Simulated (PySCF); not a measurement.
# C5N5OS5Tc−: ligand-field states

What do calculations give for the ligand-field states of C5N5OS5Tc−?

Computed with PySCF 2.14.0 and routines of our own; the level stands in each step. Atoms count from 0.

### Step 1. The system as given

17 atoms, charge -1, states of the metal's open shell are computed; geometry from: model start, shaken.

### Step 2. Optimising the geometry at PBE0-D3(BJ)/def2-SVP

What the job is given:

```
{"job": {"xc": "PBE0", "basis": "def2-SVP", "d3": "d3bj", "grid": 1, "maxiter": 45, "kind": "geom"}, "charge": -1, "metal": "Tc", "open_shell": "d1"}
Tc     0.000020     0.004480    -0.004110
O     -0.013360    -0.006820     1.765130
N      0.000900     0.020100    -2.007380
C     -0.009310     0.007350    -3.164650
S      0.001580    -0.013960    -4.800440
N      2.010430    -0.020160    -0.006860
C      3.141480    -0.019340    -0.027630
S      4.796470    -0.019010     0.004070
N     -1.997650    -0.002800    -0.037750
C     -3.178080    -0.000730     0.001700
S     -4.822950    -0.007170    -0.014680
N     -0.012130     2.015910    -0.012110
C     -0.000490     3.183270    -0.008750
S     -0.001680     4.801660     0.000960
N     -0.018380    -1.998860     0.020380
C     -0.023210    -3.157110     0.001790
S     -0.009620    -4.769990     0.011430
```

Launch:

```sh
> OMP_NUM_THREADS=1 python lf_run.py task.json out
```

This one command runs all jobs of the session in turn.

Standard output:

```text
step   0  E = -2609.12503707  max force = 0.159796
step   1  E = -2609.15352965  max force = 0.032598
step   2  E = -2609.15313632  max force = 0.016340
step   3  E = -2609.15625782  max force = 0.012525
step   4  E = -2609.15688433  max force = 0.004126
step   5  E = -2609.15686896  max force = 0.004837
step   6  E = -2609.15736969  max force = 0.004143
step   7  E = -2609.15733671  max force = 0.003070
step   8  E = -2609.15762255  max force = 0.002465
step   9  E = -2609.15783049  max force = 0.002295
optimisation timeout
```

It took 73 min on 1 thread of Intel Xeon at 2.50GHz, shared host.

Relaxation path: (the energy doesn't fall at every step)

```
step  energy from step 0 (eV)  largest force component (eV/Å)
   0                   0.0000                          8.2170
   1                  -0.7753                          1.6763
   2                  -0.7646                          0.8402
   3                  -0.8496                          0.6441
   4                  -0.8666                          0.2122
   5                  -0.8662                          0.2487
   6                  -0.8798                          0.2130
   7                  -0.8789                          0.1579
   8                  -0.8867                          0.1268
   9                  -0.8924                          0.1180
```

Close pairs (by a distance rule), those that changed most:

```
   bond  before (Å)  after (Å)  change (Å)
 Tc0–O1       1.769      1.659      -0.111
 Tc0–N2       2.003      2.067      +0.064
  C6–S7       1.655      1.594      -0.061
  N5–C6       1.131      1.186      +0.054
 C9–S10       1.645      1.594      -0.051
  C3–S4       1.636      1.596      -0.040
Tc0–N11       2.011      1.974      -0.037
 Tc0–N5       2.011      1.975      -0.036
```

Final coordinates:

```
Tc   -0.0133    0.0018    0.3099
O    -0.0257    0.0035    1.9685
N    -0.0040   -0.0048   -1.7572
C     0.0067   -0.0067   -2.9444
S     0.0199   -0.0097   -4.5406
N     1.9542    0.0006    0.1433
C     3.1183    0.0023   -0.0818
S     4.6866    0.0042   -0.3670
N    -1.9793    0.0042    0.1217
C    -3.1472    0.0053   -0.0815
S    -4.7208    0.0073   -0.3384
N    -0.0072    1.9671    0.1231
C     0.0027    3.1313   -0.1021
S     0.0153    4.6996   -0.3876
N    -0.0140   -1.9658    0.1390
C    -0.0138   -3.1285   -0.0942
S    -0.0143   -4.6950   -0.3895
```

The optimisation stopped before it met its thresholds, so this geometry is not quite a stationary point, and what follows inherits that.

```
                         at the end point                value
  point group (found at 0.08 Å tolerance)                  C2v
rotational constants (GHz, main isotopes)  0.197, 0.197, 0.144
                                     ⟨S²⟩                0.762
```

### Step 3. Ligand-field states: state-averaged CASSCF in dichloromethane

What the job is given:

```
{"job": {"kind": "lf", "basis": {"metal": "x2c-TZVPall", "ligand": "x2c-SVPall"}, "nevpt": true, "solvent": "dichloromethane"}, "charge": -1, "metal": "Tc", "open_shell": "d1"}
Tc     0.000000     0.000000     0.000000
O     -0.002884    -0.000000     1.658596
N     -0.002559     0.000000    -2.067165
C      0.001316     0.000000    -3.254374
S      0.005427     0.000000    -4.850672
N      1.966572    -0.000000    -0.177891
C      3.129346     0.000000    -0.409701
S      4.695963     0.000000    -0.703850
N     -1.967013     0.000000    -0.176935
C     -3.136123     0.000000    -0.373382
S     -4.711149     0.000000    -0.621271
N      0.001687     1.966471    -0.178877
C      0.005404     3.129882    -0.408112
S      0.009774     4.697340    -0.698516
N      0.001687    -1.966471    -0.178877
C      0.005404    -3.129882    -0.408112
S      0.009774    -4.697340    -0.698516
```

With the program's defaults for keys left out, this is: state-averaged CASSCF of the metal d shell, SC-NEVPT2 on the averaged canonical orbitals, state-interaction spin-orbit coupling.

Standard output:

```text
basis functions 307, electrons 197, active (1e, 5o)
stage 1: DIIS on the effective Fock matrix, level shift 0.30
cycle   1  E = -6809.2505395386  dE = -6.809e+03  max|g| = 1.117e+00
cycle   2  E = -6806.3138736402  dE =  2.937e+00  max|g| = 1.549e+00
cycle   3  E = -6810.0974567893  dE = -3.784e+00  max|g| = 1.067e+00
cycle   4  E = -6807.6367217136  dE =  2.461e+00  max|g| = 1.410e+00
cycle   5  E = -6808.6089474108  dE = -9.722e-01  max|g| = 1.186e+00
cycle   6  E = -6808.9830742681  dE = -3.741e-01  max|g| = 1.226e+00
cycle   7  E = -6809.3006230847  dE = -3.175e-01  max|g| = 1.140e+00
cycle   8  E = -6809.9352404047  dE = -6.346e-01  max|g| = 1.168e+00
cycle   9  E = -6810.6446693858  dE = -7.094e-01  max|g| = 7.108e-01
cycle  10  E = -6811.0571746670  dE = -4.125e-01  max|g| = 3.155e-01
cycle  11  E = -6811.3774334672  dE = -3.203e-01  max|g| = 4.191e-01
cycle  12  E = -6811.3786058351  dE = -1.172e-03  max|g| = 5.508e-01
cycle  13  E = -6811.3492906369  dE =  2.932e-02  max|g| = 6.076e-01
cycle  14  E = -6811.3023950218  dE =  4.690e-02  max|g| = 6.272e-01
cycle  15  E = -6811.3099962901  dE = -7.601e-03  max|g| = 5.983e-01
stage 2: quasi-Newton rotations from the point of smallest gradient
cycle  17  E = -6811.2066315610  dE = -1.495e-01  max|g| = 4.604e-01
cycle  18  E = -6811.3643326702  dE = -1.577e-01  max|g| = 4.366e-01
cycle  20  E = -6811.5736605218  dE = -2.093e-01  max|g| = 3.564e-01
cycle  21  E = -6811.6786587303  dE = -1.050e-01  max|g| = 7.155e-02
cycle  23  E = -6811.6946166481  dE = -1.596e-02  max|g| = 5.938e-02
cycle  24  E = -6811.6963548783  dE = -1.738e-03  max|g| = 6.892e-02
cycle  25  E = -6811.6997852549  dE = -3.430e-03  max|g| = 1.852e-02
cycle  26  E = -6811.7003471591  dE = -5.619e-04  max|g| = 1.305e-02
cycle  27  E = -6811.7006692888  dE = -3.221e-04  max|g| = 4.574e-03
cycle  28  E = -6811.7007715084  dE = -1.022e-04  max|g| = 1.828e-03
cycle  29  E = -6811.7007951410  dE = -2.363e-05  max|g| = 9.372e-04
cycle  30  E = -6811.7007993864  dE = -4.245e-06  max|g| = 4.041e-04
cycle  31  E = -6811.7008004454  dE = -1.059e-06  max|g| = 2.826e-04
cycle  32  E = -6811.7008009245  dE = -4.791e-07  max|g| = 1.957e-04
cycle  33  E = -6811.7008011182  dE = -1.937e-07  max|g| = 1.208e-04
cycle  34  E = -6811.7008012328  dE = -1.146e-07  max|g| = 5.286e-05
cycle  35  E = -6811.7008012611  dE = -2.829e-08  max|g| = 3.584e-05
cycle  36  E = -6811.7008012720  dE = -1.094e-08  max|g| = 2.134e-05
cycle  37  E = -6811.7008012749  dE = -2.914e-09  max|g| = 1.030e-05
cycle  38  E = -6811.7008012757  dE = -7.458e-10  max|g| = 7.772e-06
converged average energy = -6811.7008012757

 mult deg   label        CASSCF/cm-1   NEVPT2/cm-1
   2   1   2A''                0.0           0.0
   2   1   2A'              8095.9       13464.6
   2   1   2A''             8111.0       13475.3
   2   1   2A'             35858.8       35261.0
   2   1   2A'             50039.8       54556.2

spin-orbit levels / cm-1
      0.00  x2  2A'' 1.00
  13096.03  x2  2A' 0.51 2A'' 0.49
  13906.24  x2  2A'' 0.51 2A' 0.49
  35336.35  x2  2A' 1.00
  54619.97  x2  2A' 1.00
```

It took 6.6 min on 1 thread of Intel Xeon at 2.50GHz, shared host; peak memory 1.4 GiB.

Warnings kept with the result: strongly covalent, metal-shell active space is small for this complex.

In short:

```
             quantity     value
spin-orbit constant ζ  806 cm⁻¹
```

Powder susceptibility:

```
T (K)  χT (cm³ K/mol)  μ(eff)
    2           0.343    1.66
    5           0.344    1.66
   10           0.344    1.66
   20           0.344    1.66
   30           0.344    1.66
   50           0.344    1.66
   75           0.345    1.66
  100           0.345    1.66
  150           0.346    1.66
  200           0.347    1.67
  250           0.348    1.67
  300           0.349    1.67
```

The fields below are evaluated on a grid from the run's orbitals.

The spin density lies nearest to Tc0 65 %.

### Step 4. Summary of results

| quantity | value |
| --- | --- |
| point group | C2v |
| rotational constants (main isotopes) | 0.20, 0.20, 0.14 GHz |
| spin-orbit constant ζ (step 3, state-averaged CASSCF in dichloromethane) | 806 cm⁻¹ |
| ground multiplicity, μ(eff) at 300 K (step 3, 6 donors at 1.66 to 2.07 Å) | 2, 1.67 μB |

**Reading.** Over 9 steps the energy fell by 0.892 eV; of the close pairs, Tc0–O1 changed most, 1.769 to 1.659 Å. No frequency check was run at this level, so the end point may be a saddle. In step 3, χT goes from 0.34 at 2 K to 0.35 cm³ K/mol at 300 K: nearly flat, so one level governs the whole range. The bonding is strongly covalent, and an active space of the metal's shell alone is small for it, so these values are rough.
